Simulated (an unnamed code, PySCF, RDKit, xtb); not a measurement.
# CSeF: a search for the lowest isomer, part 2 of 2

Only the formula CSeF is given (odd number of electrons). Aim: find the structure of lowest free energy at 600 K, then its properties.

xtb, the unnamed code and PySCF; isolated molecules. Earlier steps stand in the parts before.

### Step 14. Electronic excitations (TD-CAM-B3LYP/def2-SVPD)

Contents of input.xyz:

```xyz
3

C     -2.719994     0.572911     0.600066
F     -2.003214     1.373549     1.326916
Se    -3.404055    -0.979717     0.938984
```

Contents of run.py:

```python
from pyscf import gto, dft, tdscf

system = gto.Mole()
system.atom = 'input.xyz'
system.spin = 1
system.verbose = 3
system.basis = 'def2-svpd'
system.max_memory = 1860
system.build()

mf = dft.UKS(system)
mf.xc = 'cam-b3lyp'
mf = mf.density_fit(auxbasis='def2-universal-jkfit')
mf.grids.level = 2
mf.max_cycle = 100
mf.kernel()
if not mf.converged:
    mf = mf.newton().run(mf.mo_coeff, mf.mo_occ)

e_final = mf.e_tot
print('E(%s) = %.9f' % ('CAM-B3LYP', e_final))

td = tdscf.TDA(mf)
td.nstates = 5
td.kernel()
td.analyze()
roots = td.e * 27.211386
osc = td.oscillator_strength()
print('state   eV      nm      f')
for i, (w, f) in enumerate(zip(roots, osc), 1):
    print('%3d %9.4f %8.1f %9.5f' % (i, w, 1239.842 / w, f))
```

Launch:

```bash
$ OMP_NUM_THREADS=1 python run.py
```

Output:

```text
WARN: HOMO -0.172568937461659 >= LUMO -0.172568937461663

converged SCF energy = -2539.08916715101  <S^2> = 0.76438669  2S+1 = 2.0143353
E(CAM-B3LYP) = -2539.089167151
Excitation energies (eV)
[1.95309109 2.74595877 3.12654427 3.29112505 3.49190983]

** Excitation energies and oscillator strengths **
state   eV      nm      f
  1    1.9531    634.8   0.00025
  2    2.7460    451.5   0.00772
  3    3.1265    396.6   0.00220
  4    3.2911    376.7   0.00445
  5    3.4919    355.1   0.00001
```

The roots found:

```
excited state  energy (eV)  strength
            1        1.953    0.0003
            2        2.746    0.0077
            3        3.127    0.0022
            4        3.291    0.0044
            5        3.492    0.0000
```

### Step 15. The cation at the same geometry (PBE0/def2-TZVPD)

Contents of input.yaml:

```yaml
crystal:
  periodic: [false, false, false]
  atoms:
    - {symbol: C, position_ang: [-2.719994, 0.572911, 0.600066]}
    - {symbol: F, position_ang: [-2.003214, 1.373549, 1.326916]}
    - {symbol: Se, position_ang: [-3.404055, -0.979717, 0.938984]}
basis:
  gaussian: {orbitals: def2-TZVPD}
total_charge: 1
hamiltonian: {xc: {name: PBE0}}
```

Launch:

```bash
$ dft run input.yaml --threads 1 --pin off --max-ram 2610MiB --events-out events.jsonl --progress --plain --runs-dir runs
```

Output:

```text
Warning: RAYON_NUM_THREADS=1 ignored (pool sized by the plan → 1); use --threads N
[... 2 set-up lines as earlier in the session ...]
  parameter a = 0.25
  parameter kappa = 0.804
  parameter beta = 0.06672455060314922
  exchange = (1 - a)*pbe_x(kappa = kappa, mu = beta*pi^2/3) + a*exact_x
  correlation = pbe_c(beta = beta)
824 factors; their error is unknown
mean field evaluation 1: about -69062.7215 eV, gradient 9.1e1 eV
mean field evaluation 2: about -68941.0806 eV, gradient 2.5e2 eV
mean field evaluation 4: about -69073.0021 eV, gradient 5.9e1 eV
mean field evaluation 8: about -69081.0305 eV, gradient 9.7e-2 eV
mean field evaluation 16: about -69081.3283 eV, gradient 8.3e-5 eV
mean field -69081.32830325 eV, -2538.6919901382 hartree, gradient 8.3e-5 eV, S^2 0.000000; 0 other end points of the search recorded, 0 dependent functions left out
reference -69081.32832852 eV, -2538.6919910670 hartree; 24, 24 occupied and 110, 110 virtual orbitals, 824 factors
Total energy: -69081.32832852 eV, -2538.6919910670 hartree
```

It took 1.5 s on 1 thread of Intel Xeon 6975P-C (Granite Rapids), shared host.

Difference from the parent: 9.40 eV. Only this spin of the product was run; a higher spin can lie lower.

### Step 16. The anion at the same geometry (PBE0/def2-TZVPD)

Changes to input.yaml since step 15:

```diff
@@ -8,3 +8,4 @@
   gaussian: {orbitals: def2-TZVPD}
-total_charge: 1
+total_charge: -1
 hamiltonian: {xc: {name: PBE0}}
+scf: {lower_state_search: off}
```

Launch:

```bash
$ dft run input.yaml --threads 1 --pin off --max-ram 2610MiB --events-out events.jsonl --progress --plain --runs-dir runs
```

Output, shortened:

```text
Warning: RAYON_NUM_THREADS=1 ignored (pool sized by the plan → 1); use --threads N
[... 2 set-up lines as earlier in the session ...]
[...]
824 factors; their error is unknown
[...]
mean field -69091.88755019 eV, -2539.0800353061 hartree, gradient 5.4e-6 eV, S^2 0.000000; 0 other end points of the search recorded, 0 dependent functions left out
reference -69091.88757949 eV, -2539.0800363829 hartree; 25, 25 occupied and 109, 109 virtual orbitals, 824 factors
Total energy: -69091.88757949 eV, -2539.0800363829 hartree
Checks for a lower state left out: stability, starts, cluster_reference, orbital_swaps, neighbouring_geometries, increment
```

It took 0.98 s on 1 thread of Intel Xeon 6975P-C (Granite Rapids), shared host.

Parent less the species with the added electron: 1.16 eV.

### Step 17. The quartet at the same geometry (PBE0/def2-TZVPD)

Changes to input.yaml since step 16:

```diff
@@ -8,4 +8,3 @@
   gaussian: {orbitals: def2-TZVPD}
-total_charge: -1
-hamiltonian: {xc: {name: PBE0}}
-scf: {lower_state_search: off}
+magnetization: {spin_polarized: true, initial_magnetization: 3}
+hamiltonian: {xc: pbe0}
```

Launch:

```bash
$ dft run input.yaml --threads 1 --pin off --max-ram 2610MiB --events-out events.jsonl --progress --plain --runs-dir runs
```

Output, shortened:

```text
Warning: RAYON_NUM_THREADS=1 ignored (pool sized by the plan → 1); use --threads N
[... 7 set-up lines as earlier in the session ...]
824 factors; their error is unknown
mean field evaluation 1: about -69085.2899 eV, gradient 2.1e1 eV
mean field evaluation 2: about -69083.8866 eV, gradient 2.7e1 eV
mean field evaluation 4: about -69087.5888 eV, gradient 9.8e-1 eV
mean field evaluation 8: about -69087.5975 eV, gradient 1.3e-1 eV
mean field evaluation 16: about -69087.8974 eV, gradient 1.5e-4 eV
mean field evaluation 32: about -69087.8974 eV, gradient 4.9e-6 eV
mean field -69087.89743553 eV, -2538.9334012968 hartree, gradient 4.9e-6 eV, S^2 3.759030; 1 other end points of the search recorded, 0 dependent functions left out
reference -69087.89747202 eV, -2538.9334026378 hartree; 26, 23 occupied and 108, 111 virtual orbitals, 824 factors
Total energy: -69087.89747202 eV, -2538.9334026378 hartree
```

It took 7.2 s on 1 thread of Intel Xeon 6975P-C (Granite Rapids), shared host; peak memory 0.46 GiB.

It lies 2.83 eV above the doublet.

### Step 18. Stability of the SCF solution (PBE0/def2-SVP)

Contents of calc.py:

```python
# F[C]=[Se]
from pyscf import gto, dft

mol = gto.M(
    atom='C -2.719994 0.572911 0.600066; F -2.003214 1.373549 1.326916; Se -3.404055 -0.979717 0.938984',
    basis='def2-svp',
    verbose=3,
    max_memory=1860,
    spin=1,
)

mf = dft.UKS(mol, xc='pbe0')
mf = mf.density_fit(auxbasis='def2-universal-jkfit')
mf.max_cycle = 100
mf.grids.level = 3
mf.kernel()
if not mf.converged:
    mf = mf.newton().run(mf.mo_coeff, mf.mo_occ)

energy = mf.e_tot
print('E = %.10f Eh' % energy)
mo_i, mo_e, stable_i, stable_e = mf.stability(internal=True, external=True, return_status=True)
print('stable: internal', stable_i, 'external', stable_e)
```

Launch:

```bash
$ OMP_NUM_THREADS=1 python calc.py
```

Output:

```text
WARN: HOMO -0.180325709728919 >= LUMO -0.180325709728919

converged SCF energy = -2538.57628183461  <S^2> = 0.76213194  2S+1 = 2.0120954
E = -2538.5762818346 Eh
<class 'pyscf.df.df_jk.DFUKS'> wavefunction is stable in the internal stability analysis
<class 'pyscf.df.df_jk.DFUKS'> wavefunction is stable in the real -> complex stability analysis
<class 'pyscf.df.df_jk.DFUKS'> wavefunction has an UHF/UKS -> GHF/GKS instability
stable: internal True external False
```

The stability test raises a flag; for an open shell a flag towards a general spinor solution can be the free rotation of the spin.

### Step 19. What came out

This closing draws on all 2 parts.

| quantity | value |
| --- | --- |
| lowest structure found | F[C]=[Se], doublet, Cs |
| next finalist | [C]#[Se]F, doublet, 39.1 kcal/mol higher in G |
| share at equilibrium, among the finalists | 100.0 % |
| funnel | 6 starts, 2 minima at GFN2-xTB, 2 screening runs, 2 relaxed, 2 ranked |
| harmonic wavenumbers, lowest and highest (r2SCAN-D4/def2-SVP) | 391 and 1322 cm⁻¹ |
| rotational constants, same geometry | 4.736, 0.1296, 0.1261 cm⁻¹ |
| dipole moment (PBE0/def2-TZVPD) | 0.37 D |
| HOMO energy (highest over α and β) (PBE0/def2-TZVPD) | -6.85 eV |
| LUMO energy (lowest over α and β) (PBE0/def2-TZVPD) | -3.11 eV |
| lowest excitation (TD-CAM-B3LYP/def2-SVPD) | 1.95 eV (f = 0.000) |
| vertical ionisation energy (to the singlet cation) | 9.40 eV |
| vertical electron affinity | 1.16 eV |
| vertical quartet less doublet | +2.83 eV |

What this shows: The search ends on `F[C]=[Se]`. The margin of 39.1 kcal/mol over the next finalist is beyond the usual error of the last level; it says nothing of structures that weren't ranked. GFN2-xTB, HF/STO-3G, r2SCAN-D4/def2-SVP, r2SCAN-D4/def2-SVP, relaxed, HF/def2-TZVPP and MP2/def2-TZVPP already put its bonding pattern lowest among the structures in one piece. A large T1 diagnostic among the finalists warns that one reference determinant may not suffice. It concerns: the winner. The stability test raises a flag; for an open shell a flag towards a general spinor solution can be the free rotation of the spin. Lowest found is not proven lowest: the search is finite, and each finalist counts with one conformer.
